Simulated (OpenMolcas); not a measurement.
# C2H6AlN (SMILES CC#[N+][AlH3-]), step by step

Aim: a single-point energy (HF/ANO-RCC-MB), then the energy (CASSCF(2,2)/ANO-RCC-VDZP), then the energy along one coordinate (CASPT2(2,2)/ANO-RCC-VDZP), then an energy scan (SC-NEVPT2(2,2)/ANO-RCC-VDZP), then the energy along one coordinate (MC-PDFT[tPBE](2,2)/ANO-RCC-VDZP) of C2H6AlN. 

The calculation is run with OpenMolcas 26.06.

## (1) Starting point

C2H6AlN: 10 atoms, total charge 0, spin state singlet. As SMILES, `CC#[N+][AlH3-]`. The shape is that of a PBE0-D4/def2-TZVP optimisation.

Bond lengths: C1–C2 1.442 Å, C2–N3 1.143 Å, N3–Al4 2.024 Å, C1–H5 1.091 Å, C1–H6 1.091 Å, C1–H7 1.091 Å, Al4–H8 1.600 Å, Al4–H9 1.600 Å, Al4–H10 1.600 Å. Some angles: C1–C2–N3 180.0°, C2–N3–Al4 179.8°, C2–C1–H5 109.6°, C2–C1–H6 109.7°, C2–C1–H7 109.6°, N3–Al4–H8 99.2°, N3–Al4–H9 99.2°, N3–Al4–H10 99.2°, H5–C1–H6 109.3°, H5–C1–H7 109.3°.

## (2) A single-point energy at HF/ANO-RCC-MB (DKH2) (run 1)

The input, input.xyz:

```xyz
10

C     -0.999500     1.544300    -1.216600
C     -0.344500     0.533500    -0.424400
N      0.175300    -0.267700     0.204000
Al     1.099600    -1.682300     1.317900
H     -1.498900     2.258500    -0.560000
H     -1.738400     1.077100    -1.869700
H     -0.261100     2.069000    -1.825000
H      0.538100    -2.991100     0.588600
H      0.491000    -1.317100     2.752000
H      2.621300    -1.275300     1.036200
```

The input, step1.input:

```
* C2H6AlN Hartree-Fock

&GATEWAY
  COORD=input.xyz
  BASIS=ANO-RCC-MB
  GROUP=NoSym

&SEWARD

&SCF
  PRORBITALS=0

&LOCALISATION
  OCCUPIED
  FREEZE
  PIPEK-MEZEY

&LOCALISATION
  FILEORB=$Project.LocOrb
  VIRTUAL
  PIPEK-MEZEY
```

Run with:

```console
$ export MOLCAS_MEM=1860
$ pymolcas step1.input > step1.log
```

Output:

```text
--- Start Module: gateway ---
[...]
--- Stop Module: gateway /rc=_RC_ALL_IS_WELL_ ---
[...]
      Basis functions           30
[...]
       Convergence after  10 Iterations
[...]
::    Total SCF energy                               -375.8559826550
[...]
      Total spin, S                                     0.0000000000
[...]
      Total electronic charge=   38.000000
      Total            charge=   -0.000000
[...]
      Dipole Moment (debye):
      Origin of the operator (angstrom)=    0.2273   -0.3433    0.2653
                   X= -3.5443E+00               Y=  5.4451E+00               Z= -4.2785E+00           Total=  7.7792E+00
      Quadrupole Moment (debye*angstrom):
[...]
--- Start Module: localisation ---
[...]
--- Stop Module: localisation /rc=_RC_ALL_IS_WELL_ ---
--- Start Module: localisation ---
[...]
--- Stop Module: localisation /rc=_RC_ALL_IS_WELL_ ---
[...]
```

Run time: 5.7 s. Hardware: 1 thread of AMD EPYC 7R43 (Zen 3), shared host; peak memory 0.38 GiB.

## (3) The energy at CASSCF(2,2)/ANO-RCC-VDZP (DKH2, RICD fitting) (run 2)

input.xyz is that of step 2.

The input, step2.inp:

```
* C2H6AlN CASSCF
&GATEWAY
Coord=input.xyz
Basis=ANO-RCC-MB
Group=NoSym
&SEWARD
&RASSCF
FileOrb=$CurrDir/step1.LocOrb
Alter=2
1 11 19
1 20 26
Spin=1
Nactel=2 0 0
Inactive=18
Ras2=2
OrbListing=Nothing
>>> COPY $Project.RunFile RUNFIL1
>>> COPY $Project.RasOrb INPORB
&GATEWAY
Coord=input.xyz
Basis=ANO-RCC-VDZP
Group=NoSym
RICD
&SEWARD
>>> COPY $Project.RunFile RUNFIL2
&EXPBAS
&RASSCF
FileOrb=$Project.ExpOrb
Spin=1
Nactel=2 0 0
Inactive=18
Ras2=2
OrbListing=Nothing
OrbAppear=Compact
```

Run with:

```console
$ export MOLCAS_MEM=1860
$ pymolcas step2.inp > step2.log
```

Output:

```text
--- Start Module: gateway ---
[...]
--- Stop Module: gateway /rc=_RC_ALL_IS_WELL_ ---
[...]
      Basis functions           30
[...]
      Number of active orbitals                  2
[...]
      Spin quantum number                      0.0
[...]
      Active orbitals                            2
[...]
      Number of CSFs                             3
[...]
      Number of root(s) required                 1
[...]
      Convergence after  9 iterations
[...]
      printout of CI-coefficients larger than  0.05 for root  1
      energy=    -375.866515
      conf/sym  11     Coeff  Weight
             1  20   0.99716 0.99434
             3  02  -0.07526 0.00566
      Natural orbitals and occupation numbers for root  1
      sym 1:   1.988672   0.011328
      ************************************************************************************************************************
      *                                                    Final results                                                     *
[...]
::    RASSCF root number  1 Total energy:   -375.86651501
[...]
      Basis functions           90
[...]
--- Start Module: expbas ---
[...]
--- Stop Module: expbas /rc=_RC_ALL_IS_WELL_ ---
--- Start Module: rasscf ---
[...]
      Convergence after 15 iterations
[...]
      Natural orbitals and occupation numbers for root  1
      sym 1:   1.988307   0.011693
      ************************************************************************************************************************
      *                                                    Final results                                                     *
[...]
::    RASSCF root number  1 Total energy:   -376.14397261
[...]
      Total electronic charge=   38.000000
      Total            charge=   -0.000000
[...]
      Dipole Moment (debye):
      Origin of the operator (angstrom)=    0.2273   -0.3433    0.2653
                   X= -4.0398E+00               Y=  6.2066E+00               Z= -4.8766E+00           Total=  8.8670E+00
      Quadrupole Moment (debye*angstrom):
[...]
--- Stop Module: rasscf /rc=_RC_ALL_IS_WELL_ ---
[...]
```

Wall time 17 s (1 thread of AMD EPYC 7R43 (Zen 3), shared host); peak memory 0.38 GiB.

## (4) An energy scan at CASPT2(2,2)/ANO-RCC-VDZP (DKH2, RICD fitting, ipea shift 0.25 Eh, pt2 variant SS) (run 3)

The input, step3.inp:

```
* C2H6AlN CASPT2
>>> EXPORT MOLCAS_PRINT=2
>>> COPY $CurrDir/step2.RasOrb $Project.RasOrb
>>> ForEach K in (1, 2, 3, 4, 5, 6, 7, 8, 9)

&GATEWAY
 Coord=$CurrDir/point$K.xyz
 Basis=ANO-RCC-VDZP
 Group=NoSym
 RICD

&SEWARD

&RASSCF
 FileOrb=$Project.RasOrb
 Spin=1
 Nactel=2 0 0
 Inactive=18
 Ras2=2
 OrbListing=Nothing
 OrbAppear=Compact

&CASPT2
 Imaginary=0.2
 Frozen=8
>>> EndDo
```

Run with:

```console
$ export MOLCAS_MEM=1860
$ pymolcas step3.inp > step3.log
```

Output, shortened:

```text
[...]
      Basis functions           90
[...]
      Number of active orbitals                  2
[...]
      Spin quantum number                      0.0
[...]
      Active orbitals                            2
[...]
      Number of CSFs                             3
[...]
      Number of root(s) required                 1
[...]
      Convergence after 12 iterations
[...]
      Natural orbitals and occupation numbers for root  1
      sym 1:   1.993046   0.006954
      ************************************************************************************************************************
      *                                                    Final results                                                     *
[...]
::    RASSCF root number  1 Total energy:   -376.11889922
[...]
      E2 (Variational):          -0.5098374792
[...]
::    CASPT2 Root  1     Total energy:   -376.62873670
[...]
      Convergence after 12 iterations
[...]
      Natural orbitals and occupation numbers for root  1
      sym 1:   1.988292   0.011708
      ************************************************************************************************************************
      *                                                    Final results                                                     *
[...]
      Convergence after 11 iterations
[...]
      Natural orbitals and occupation numbers for root  1
      sym 1:   1.884212   0.115788
      ************************************************************************************************************************
      *                                                    Final results                                                     *
[...]
      Convergence after 16 iterations
[...]
      Natural orbitals and occupation numbers for root  1
      sym 1:   1.761050   0.238950
      ************************************************************************************************************************
      *                                                    Final results                                                     *
[...]
      Convergence after 16 iterations
[...]
::    RASSCF root number  1 Total energy:   -375.93775223
[...]
::    CASPT2 Root  1     Total energy:   -376.43133061
[...]
      Convergence after 12 iterations
[...]
::    RASSCF root number  1 Total energy:   -375.93046146
[...]
      E2 (Variational):          -0.4904643169
[...]
::    CASPT2 Root  1     Total energy:   -376.42092578
[...]
```

It took 1.7 min on 1 thread of AMD EPYC 7R43 (Zen 3), shared host; peak memory 0.083 GiB.

The scan, from its lowest point:

| C2–C1 (Å) | energy (kJ/mol) |
| --- | --- |
| 1.297 | 56.9 |
| 1.442 | 0.0 |
| 1.586 | 21.2 |
| 1.802 | 108.9 |
| 2.090 | 243.8 |
| 2.451 | 385.6 |
| 2.883 | 499.6 |
| 3.460 | 575.2 |
| 4.325 | 602.5 |

## (5) An energy scan at SC-NEVPT2(2,2)/ANO-RCC-VDZP (DKH2, RICD fitting, pt2 variant SC-NEVPT2) (run 4)

The input, step4.input:

```
* C2H6AlN NEVPT2
>>> COPY $CurrDir/step2.RasOrb $Project.RasOrb
>>> ForEach K in (1, 2, 3, 4, 5, 6, 7, 8, 9)

&GATEWAY
 Coord
 $CurrDir/point$K.xyz
 Basis
 ANO-RCC-VDZP
 Group
 NoSym
 RICD

&SEWARD

&RASSCF
 FileOrb
 $Project.RasOrb
 Spin
 1
 Nactel
 2 0 0
 Inactive
 18
 Ras2
 2
 OrbListing
 Nothing
 OrbAppear
 Compact

&CASPT2
 SC-NEVPT2
 Frozen
 8
>>> EndDo
```

Run with:

```console
$ export MOLCAS_MEM=1860
$ pymolcas step4.input > step4.log
```

Output, shortened:

```text
[...]
      Basis functions           90
[...]
      Number of active orbitals                  2
[...]
      Spin quantum number                      0.0
[...]
      Active orbitals                            2
[...]
      Number of CSFs                             3
[...]
      Number of root(s) required                 1
[...]
      Convergence after 12 iterations
[...]
      Natural orbitals and occupation numbers for root  1
      sym 1:   1.993046   0.006954
      ************************************************************************************************************************
      *                                                    Final results                                                     *
[...]
::    RASSCF root number  1 Total energy:   -376.11889922
[...]
      E2 (Variational):          -0.5040581525
[...]
::    SC-NEVPT2 Root  1     Total energy:   -376.62291059
[...]
      Convergence after 12 iterations
[...]
      Natural orbitals and occupation numbers for root  1
      sym 1:   1.988292   0.011708
      ************************************************************************************************************************
      *                                                    Final results                                                     *
[...]
      Convergence after 11 iterations
[...]
      Natural orbitals and occupation numbers for root  1
      sym 1:   1.884212   0.115788
      ************************************************************************************************************************
      *                                                    Final results                                                     *
[...]
      Convergence after 16 iterations
[...]
      Natural orbitals and occupation numbers for root  1
      sym 1:   1.761050   0.238950
      ************************************************************************************************************************
      *                                                    Final results                                                     *
[...]
      Convergence after 16 iterations
[...]
::    RASSCF root number  1 Total energy:   -375.93775223
[...]
::    SC-NEVPT2 Root  1     Total energy:   -376.42591727
[...]
      Convergence after 12 iterations
[...]
::    RASSCF root number  1 Total energy:   -375.93046146
[...]
      E2 (Variational):          -0.4855140641
[...]
::    SC-NEVPT2 Root  1     Total energy:   -376.41597553
[...]
```

Wall time 1.7 min (1 thread of AMD EPYC 7R43 (Zen 3), shared host); peak memory 0.083 GiB.

The scan, from its lowest point:

| C2–C1 (Å) | energy (kJ/mol) |
| --- | --- |
| 1.297 | 60.4 |
| 1.442 | 0.0 |
| 1.586 | 18.2 |
| 1.802 | 102.9 |
| 2.090 | 236.3 |
| 2.451 | 378.6 |
| 2.883 | 495.7 |
| 3.460 | 577.6 |
| 4.325 | 603.7 |

## (6) The energy along one coordinate at MC-PDFT[tPBE](2,2)/ANO-RCC-VDZP (DKH2, RICD fitting) (run 5)

The input, step5.input:

```
>>> COPY $CurrDir/step2.RasOrb $Project.RasOrb
>>> ForEach K in (1, 2, 3, 4, 5, 6, 7, 8, 9)

&gateway
  coord=$CurrDir/point$K.xyz
  basis=ANO-RCC-VDZP
  group=NoSym
  ricd

&seward

&rasscf
  fileorb=$Project.RasOrb
  spin=1
  nactel=2 0 0
  inactive=18
  ras2=2
  orblisting=Nothing
  orbappear=Compact

&mcpdft
  ksdft=T:PBE
>>> EndDo
```

Run with:

```console
$ export MOLCAS_MEM=1860
$ pymolcas step5.input > step5.log
```

Output, shortened:

```text
--- Start Module: gateway ---
[...]
      Basis functions           90
[...]
      Number of active orbitals                  2
[...]
      Spin quantum number                      0.0
[...]
      Active orbitals                            2
[...]
      Number of CSFs                             3
[...]
      Number of root(s) required                 1
[...]
      Convergence after 12 iterations
[...]
      Natural orbitals and occupation numbers for root  1
      sym 1:   1.993046   0.006954
      ************************************************************************************************************************
      *                                                    Final results                                                     *
[...]
::    RASSCF root number  1 Total energy:   -376.11889922
[...]
::    MCPDFT root number  1 Total energy:   -377.15926391
[...]
      Convergence after 12 iterations
[...]
      Natural orbitals and occupation numbers for root  1
      sym 1:   1.988292   0.011708
      ************************************************************************************************************************
      *                                                    Final results                                                     *
[...]
      Convergence after 11 iterations
[...]
      Natural orbitals and occupation numbers for root  1
      sym 1:   1.884212   0.115788
      ************************************************************************************************************************
      *                                                    Final results                                                     *
[...]
      Convergence after 16 iterations
[...]
      Natural orbitals and occupation numbers for root  1
      sym 1:   1.761050   0.238950
      ************************************************************************************************************************
      *                                                    Final results                                                     *
[...]
      Convergence after 16 iterations
[...]
::    RASSCF root number  1 Total energy:   -375.93775223
[...]
::    MCPDFT root number  1 Total energy:   -376.94390922
[...]
      Convergence after 12 iterations
[...]
::    RASSCF root number  1 Total energy:   -375.93046146
[...]
      Total electronic charge=   38.000000
      Total            charge=   -0.000000
[...]
::    MCPDFT root number  1 Total energy:   -376.92877593
[...]
```

Wall time 2.1 min (1 thread of AMD EPYC 7R43 (Zen 3), shared host); peak memory 0.083 GiB.

The scan, from its lowest point:

| C2–C1 (Å) | energy (kJ/mol) |
| --- | --- |
| 1.297 | 48.9 |
| 1.442 | 0.0 |
| 1.586 | 25.2 |
| 1.802 | 114.9 |
| 2.090 | 248.9 |
| 2.451 | 386.9 |
| 2.883 | 501.8 |
| 3.460 | 614.3 |
| 4.325 | 654.1 |

## (7) Results

| quantity | value |
| --- | --- |
| run 1, HF/ANO-RCC-MB: total energy | -375.85598 Eh |
| run 1, HF/ANO-RCC-MB: dipole moment | 7.78 D |
| run 1, HF/ANO-RCC-MB: HOMO energy | -10.73 eV |
| run 1, HF/ANO-RCC-MB: LUMO energy | 3.74 eV |
| run 1, HF/ANO-RCC-MB: HOMO–LUMO gap | 14.47 eV |
| run 2, CASSCF(2,2)/ANO-RCC-VDZP: total energy | -376.14397 Eh |
| run 2, CASSCF(2,2)/ANO-RCC-VDZP: dipole moment (CASSCF density) | 8.87 D |
| run 3, CASPT2(2,2)/ANO-RCC-VDZP: lowest energy of the scan | -376.65042 Eh |
| run 4, SC-NEVPT2(2,2)/ANO-RCC-VDZP: lowest energy of the scan | -376.64590 Eh |
| run 5, MC-PDFT[tPBE](2,2)/ANO-RCC-VDZP: lowest energy of the scan | -377.17790 Eh |
